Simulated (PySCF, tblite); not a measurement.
# C₇H₆BBrO: geometry, infrared bands and NMR shifts

Aim: predict the infrared bands and NMR shifts of C₇H₆BBrO (`C#Cc1ccoc1B(C)Br`).

The runs use tblite 0.8.0 and PySCF 2.14.0, with density-fitted response routines of our own; the level of theory stands in each step. All values are computed, except where a source is named. Atoms are numbered from 0 throughout.

### Step 1. The molecule as given

16 atoms, charge 0, multiplicity 1; geometry from: force field or distance geometry start.

Bonds of the start (Å): C0–C1 1.19, C1–C2 1.46, C2–C3 1.36, C3–C4 1.40, C4–O5 1.32, O5–C6 1.31, C6–B7 1.57, B7–C8 1.59, B7–Br9 2.01, C6–C2 1.38, C0–H10 1.06, C3–H11 1.07, C4–H12 1.08, C8–H13 1.11, C8–H14 1.11, C8–H15 1.12.

### Step 2. Relaxing the molecule with GFN2-xTB

Job settings and geometry (Å):

```
{"job": {"kind": "relax", "xc": "GFN2-xTB", "basis": "xTB"}, "charge": 0, "multiplicity": 1}
C     -0.117400     2.400400    -1.367500
C      0.353700     1.436100    -0.852600
C      0.951300     0.269500    -0.215500
C      2.289800     0.010000    -0.160000
C      2.392900    -1.196400     0.533200
O      1.191300    -1.628800     0.848200
C      0.295800    -0.770300     0.417100
B     -1.242500    -0.981200     0.646300
C     -2.327400     0.050700     0.119200
Br    -1.875100    -2.622800     1.621100
H     -0.555400     3.254100    -1.827700
H      3.097800     0.597700    -0.544000
H      3.309500    -1.710100     0.771500
H     -2.154700     1.042700     0.586000
H     -2.263900     0.153100    -0.983300
H     -3.353300    -0.295800     0.396600
```

Started as:

```console
> OMP_NUM_THREADS=1 python probes_run.py task.json out
```

This one command runs all jobs of the session in turn.

What it wrote:

```text
step      E/eV     max force
  0    -744.89498    3.458
  1    -745.02344    5.270
  2    -745.12801    3.423
  3    -745.21897    0.824
  4    -745.24320    0.538
  5    -745.25927    0.371
  6    -745.26268    0.245
  7    -745.26781    0.146
  8    -745.26953    0.139
  9    -745.27162    0.112
 10    -745.27286    0.095
 11    -745.27381    0.080
 12    -745.27435    0.070
 13    -745.27484    0.059
 14    -745.27532    0.066
 15    -745.27573    0.059
 16    -745.27598    0.037
 17    -745.27613    0.030
 18    -745.27626    0.037
 19    -745.27642    0.036
 20    -745.27658    0.031
 21    -745.27668    0.025
 22    -745.27675    0.022
 23    -745.27681    0.023
 24    -745.27687    0.022
 25    -745.27693    0.021
 26    -745.27697    0.023
 27    -745.27702    0.021
 28    -745.27706    0.022
 29    -745.27712    0.021
 30    -745.27720    0.027
 31    -745.27729    0.032
 32    -745.27738    0.025
 33    -745.27745    0.025
 34    -745.27749    0.018
 35    -745.27752    0.014
 36    -745.27754    0.012
 37    -745.27756    0.010
 38    -745.27758    0.008
```

The steps of the relaxation: (not every step is listed)

```
step  energy from step 0 (eV)  largest force (eV/Å)
   0                   0.0000                3.4579
   1                  -0.1285                5.2705
   2                  -0.2330                3.4231
   3                  -0.3240                0.8243
   4                  -0.3482                0.5381
   5                  -0.3643                0.3707
   6                  -0.3677                0.2453
   7                  -0.3728                0.1458
   8                  -0.3745                0.1391
  10                  -0.3779                0.0955
  12                  -0.3794                0.0698
  14                  -0.3803                0.0665
  16                  -0.3810                0.0366
  18                  -0.3813                0.0371
  20                  -0.3816                0.0307
  22                  -0.3818                0.0218
  24                  -0.3819                0.0221
  26                  -0.3820                0.0227
  28                  -0.3821                0.0218
  30                  -0.3822                0.0270
  32                  -0.3824                0.0248
  33                  -0.3825                0.0249
  34                  -0.3825                0.0184
  35                  -0.3825                0.0136
  36                  -0.3826                0.0124
  37                  -0.3826                0.0100
  38                  -0.3826                0.0079
```

Close pairs (by a distance rule), those that changed most:

```
  bond  before (Å)  after (Å)  change (Å)
B7–Br9       2.011      1.887      -0.125
 C1–C2       1.457      1.404      -0.054
 C2–C3       1.365      1.416      +0.052
 O5–C6       1.313      1.364      +0.050
 C6–B7       1.570      1.528      -0.041
 C3–C4       1.395      1.364      -0.031
C8–H15       1.118      1.088      -0.030
C8–H13       1.110      1.090      -0.020
```

The next job starts from the end point, and lists it.

### Step 3. Infrared spectrum with GFN2-xTB

Job settings and geometry (Å):

```
{"job": {"kind": "ir", "xc": "GFN2-xTB", "basis": "xTB"}, "charge": 0, "multiplicity": 1}
C     -0.102213     2.406530    -1.373726
C      0.350125     1.429151    -0.841578
C      0.921609     0.301273    -0.232374
C      2.304664     0.006941    -0.154202
C      2.388630    -1.176890     0.517937
O      1.185734    -1.628213     0.854981
C      0.250475    -0.741868     0.408696
B     -1.238251    -0.990805     0.647912
C     -2.340629     0.016596     0.144140
Br    -1.728792    -2.559374     1.574339
H     -0.514275     3.254238    -1.833874
H      3.108160     0.597062    -0.544686
H      3.236059    -1.770564     0.802161
H     -2.187238     1.010912     0.564403
H     -2.288173     0.149428    -0.936856
H     -3.353483    -0.295473     0.391316
```

What it wrote:

```text
mode    cm-1     km/mol
  1      38.1      1.02
  2      74.1      1.36
  3      90.8      1.05
  4     121.0      0.00
  5     122.5      0.49
  6     163.7      0.08
  7     231.3      0.42
  8     271.0      1.30
  9     363.6     12.91
 10     421.8     18.66
 11     443.5      3.05
 12     470.7      3.40
 13     591.0      0.85
 14     591.1      6.45
 15     628.6      6.62
 16     665.6     21.32
 17     691.1      6.91
 18     731.6     33.14
 19     801.0      4.48
 20     831.2     81.89
 21     834.1     10.26
 22     873.5     12.27
 23     973.6     74.08
 24    1031.3     88.48
 25    1051.1     37.50
 26    1076.9     11.53
 27    1173.0      4.50
 28    1231.3     88.45
 29    1250.3    109.42
 30    1379.2    200.16
 31    1401.4     37.08
 32    1454.3     24.04
 33    1473.8      1.92
 34    1483.1      1.43
 35    1525.1     76.41
 36    2253.7      1.62
 37    2993.4     13.84
 38    3014.5      5.47
 39    3033.0     28.38
 40    3161.9      3.11
 41    3189.7     14.90
 42    3398.1      8.76
```

The strongest bands and the atoms that carry them (share of the mass-weighted mode):

```csv
cm⁻¹,km/mol,atoms
831,81.9,"H11 27 %, H14 20 %, H13 20 %, C8 12 %"
974,74.1,"H15 21 %, B7 19 %, C8 13 %, C3 11 %"
1031,88.5,"B7 42 %, C8 14 %"
1051,37.5,"H12 29 %, H11 19 %, B7 17 %, C6 14 %"
1231,88.5,"C2 22 %, C6 18 %, C4 16 %, O5 13 %"
1250,109.4,"C6 23 %, B7 15 %, C4 13 %, O5 12 %"
1379,200.2,"C6 30 %, C2 26 %, C3 24 %"
1525,76.4,"C2 28 %, C3 25 %, C4 22 %, C6 19 %"
```

### Step 4. NMR shieldings: PBE0/pcSseg-1

Same as in step 3 but for these lines:

```diff
@@ -1,2 +1,2 @@
-{"job": {"kind": "ir", "xc": "GFN2-xTB", "basis": "xTB"}, "charge": 0, "multiplicity": 1}
+{"job": {"kind": "nmr", "xc": "PBE0", "basis": "pcSseg-1"}, "charge": 0, "multiplicity": 1}
 C     -0.102213     2.406530    -1.373726
```

With the program's defaults for keys left out, this is: GIAO PBE0/pcSseg-1 NMR shielding, non-relativistic, gas phase.

What it wrote:

```text
coarse grid: 68784 points
cycle   1  E = -2943.4276326628  dE =  6.334e-01  |g| = 8.569e-01  |ddm| = 4.302e+00
cycle   2  E = -2943.4190749044  dE =  8.558e-03  |g| = 6.899e-01  |ddm| = 1.142e+00
cycle   3  E = -2943.4877996052  dE = -6.872e-02  |g| = 2.508e-01  |ddm| = 7.089e-01
cycle   4  E = -2943.4979699917  dE = -1.017e-02  |g| = 8.204e-02  |ddm| = 2.299e-01
cycle   5  E = -2943.4993238185  dE = -1.354e-03  |g| = 2.470e-02  |ddm| = 1.015e-01
cycle   6  E = -2943.4994688397  dE = -1.450e-04  |g| = 7.011e-03  |ddm| = 2.831e-02
cycle   7  E = -2943.4994786541  dE = -9.814e-06  |g| = 3.069e-03  |ddm| = 7.625e-03
final grid: 146184 points
cycle   8  E = -2943.4994603750  dE =  8.980e-06  |g| = 6.643e-03  |ddm| = 8.555e-03
cycle   9  E = -2943.4994144181  dE =  4.596e-05  |g| = 1.491e-02  |ddm| = 1.770e-02
cycle  10  E = -2943.4994716970  dE = -5.728e-05  |g| = 7.377e-04  |ddm| = 1.213e-02
cycle  11  E = -2943.4994718309  dE = -1.340e-07  |g| = 1.212e-04  |ddm| = 7.810e-04
cycle  12  E = -2943.4994718342  dE = -3.244e-09  |g| = 1.924e-05  |ddm| = 1.188e-04
cycle  13  E = -2943.4994718343  dE = -7.822e-11  |g| = 3.902e-06  |ddm| = 1.891e-05
converged SCF energy = -2943.4994718343

GIAO shielding tensors (ppm)
atom      isotropic    diamagn.    paramagn.     s11        s22        s33       span
  0 C       86.744     262.625    -175.881     28.660     45.608    185.963    157.303
  1 C      104.373     245.693    -141.320      6.137     10.284    296.697    290.561
  2 C       56.206     256.568    -200.362    -24.701     43.149    150.169    174.870
  3 C       62.458     248.677    -186.219    -18.539     57.615    148.297    166.836
  4 C       31.195     251.473    -220.278    -52.396     38.238    107.743    160.139
  5 O        9.073     398.700    -389.627   -163.806    -55.401    246.426    410.232
  6 C       14.294     255.884    -241.590    -75.196     17.361    100.716    175.913
  7 B       38.890     187.807    -148.917    -15.095     29.786    101.980    117.075
  8 C      170.373     252.735     -82.362    157.823    169.919    183.377     25.554
  9 Br    2178.653    3123.827    -945.174   1599.563   2249.694   2686.701   1087.137
 10 H       28.289      35.138      -6.849     24.101     25.406     35.361     11.259
 11 H       24.782      31.484      -6.702     22.523     24.763     27.061      4.538
 12 H       23.916      28.528      -4.612     20.724     25.339     25.684      4.960
 13 H       30.052      31.002      -0.950     25.137     29.690     35.328     10.191
 14 H       30.056      30.988      -0.933     25.150     29.685     35.332     10.182
 15 H       30.183      28.255       1.927     24.702     31.006     34.839     10.137
```

Wall time 54 s (1 thread of Arm Neoverse V1, shared host); peak memory 1.1 GiB.

The references, computed at this level on geometries of the same kind, shield at (ppm): 1H TMS 31.72, 13C TMS 186.9, 17O H2O 336.1, 11B BF3·OEt2 100.1, 79Br HBr 2622. Their shielding less the atom's gives the shift. The references are single molecules in the gas phase, so shifts against H2O, NH3, PH3, H3PO4 or CFCl3 are not on the usual liquid scales and can be off by tens of ppm. Atoms listed in one row are averaged.

```csv
atoms,environment,σ (ppm),δ (ppm),δ scaled to CDCl3
C6,substituted aromatic carbon next to the ring oxygen,14.3,172.6,166.6
C4,aromatic CH next to the ring oxygen,31.2,155.7,150.1
C2,substituted aromatic carbon,56.2,130.7,125.7
C3,aromatic CH,62.5,124.5,119.6
C0,terminal alkyne carbon,86.7,100.2,95.9
C1,alkyne carbon,104.4,82.6,78.7
C8,methyl carbon bonded to B,170.4,16.6,14.2
H12,hydrogen on an aromatic CH next to the ring oxygen,23.92,7.80,7.46
H11,hydrogen on an aromatic CH,24.78,6.93,6.64
H10,hydrogen on a terminal alkyne carbon,28.29,3.43,3.34
"H13, H14, H15",hydrogen on a methyl carbon bonded to B,30.10,1.62,1.63
O5,aromatic ring oxygen,9.1,327.0,–
B7,"boron bonded to 2 C, Br",38.9,61.2,–
Br9,bromine bonded to B,2179,443,–
```

The scaled column applies a straight-line fit of computed shieldings to shifts measured in CDCl3, with any fitted terms for Cl, Br or S neighbours (root-mean-square error 0.16 ppm for H, 1.9 ppm for C).

The run also stored atomic charges by several schemes (e):

```
atoms  Mulliken    IAO  Hirshfeld  ESP fit
   C0     -0.41  -0.22      -0.09    -0.36
   C1      0.47  -0.02      -0.03    -0.09
   C2     -0.25  -0.03      -0.01     0.29
   C3     -0.12  -0.21      -0.08    -0.50
   C4      0.20   0.05       0.04     0.12
   O5     -0.36  -0.20      -0.05    -0.24
   C6      0.06   0.03      -0.02     0.06
   B7      0.50   0.12       0.14     0.21
   C8     -0.52  -0.57      -0.20    -0.48
  Br9     -0.24  -0.01      -0.06    -0.12
```

Mayer bond orders: C0–C1 2.28, C1–C2 0.97, C2–C3 1.30, C3–C4 1.55, C4–O5 1.15, O5–C6 0.96, C6–B7 1.04, B7–C8 1.06, B7–Br9 1.09, C6–C2 1.45.

Ring of atoms C2, C3, C4, O5, C6: NICS(0) -11.1, NICS(1) -10.2, NICS(1)zz -24.3 ppm (means of both faces).

### Step 5. Summary of results

```
                                                              quantity                                              value
                             strongest single infrared mode (GFN2-xTB)                              1379 cm⁻¹, 200 km/mol
                                          zero-point energy (GFN2-xTB)                                      68.0 kcal/mol
                                13C shifts against TMS (PBE0/pcSseg-1)  172.6, 155.7, 130.7, 124.5, 100.2, 82.6, 16.6 ppm
1H shifts against TMS (PBE0/pcSseg-1, means over atoms taken as alike)                         7.80, 6.93, 3.43, 1.62 ppm
                                17O shifts against H2O (PBE0/pcSseg-1)                                          327.0 ppm
                           11B shifts against BF3·OEt2 (PBE0/pcSseg-1)                                           61.2 ppm
                               79Br shifts against HBr (PBE0/pcSseg-1)                                            443 ppm
```

Over 38 steps the energy fell by 0.383 eV; of the close pairs, B7–Br9 changed most, 2.011 to 1.887 Å. No mode is imaginary among the 42: a minimum at this level. The strongest single mode, at 1379 cm⁻¹, has its largest shares on C6, C2 and C3 (the list is cut at 3 atoms). GFN2-xTB is a fitted tight-binding method: band positions and strengths are rough. Its intensities can rank the bands wrongly. At PBE0/pcSseg-1: The widest tensor belongs to Br9: span 1087 ppm, with a paramagnetic part of -945 ppm. NICS(1)zz of -24 ppm above the planar ring from C2 marks a diatropic (aromatic) ring current. Spin-orbit coupling is left out, which matters for shieldings and couplings at and beside the heavy atoms.
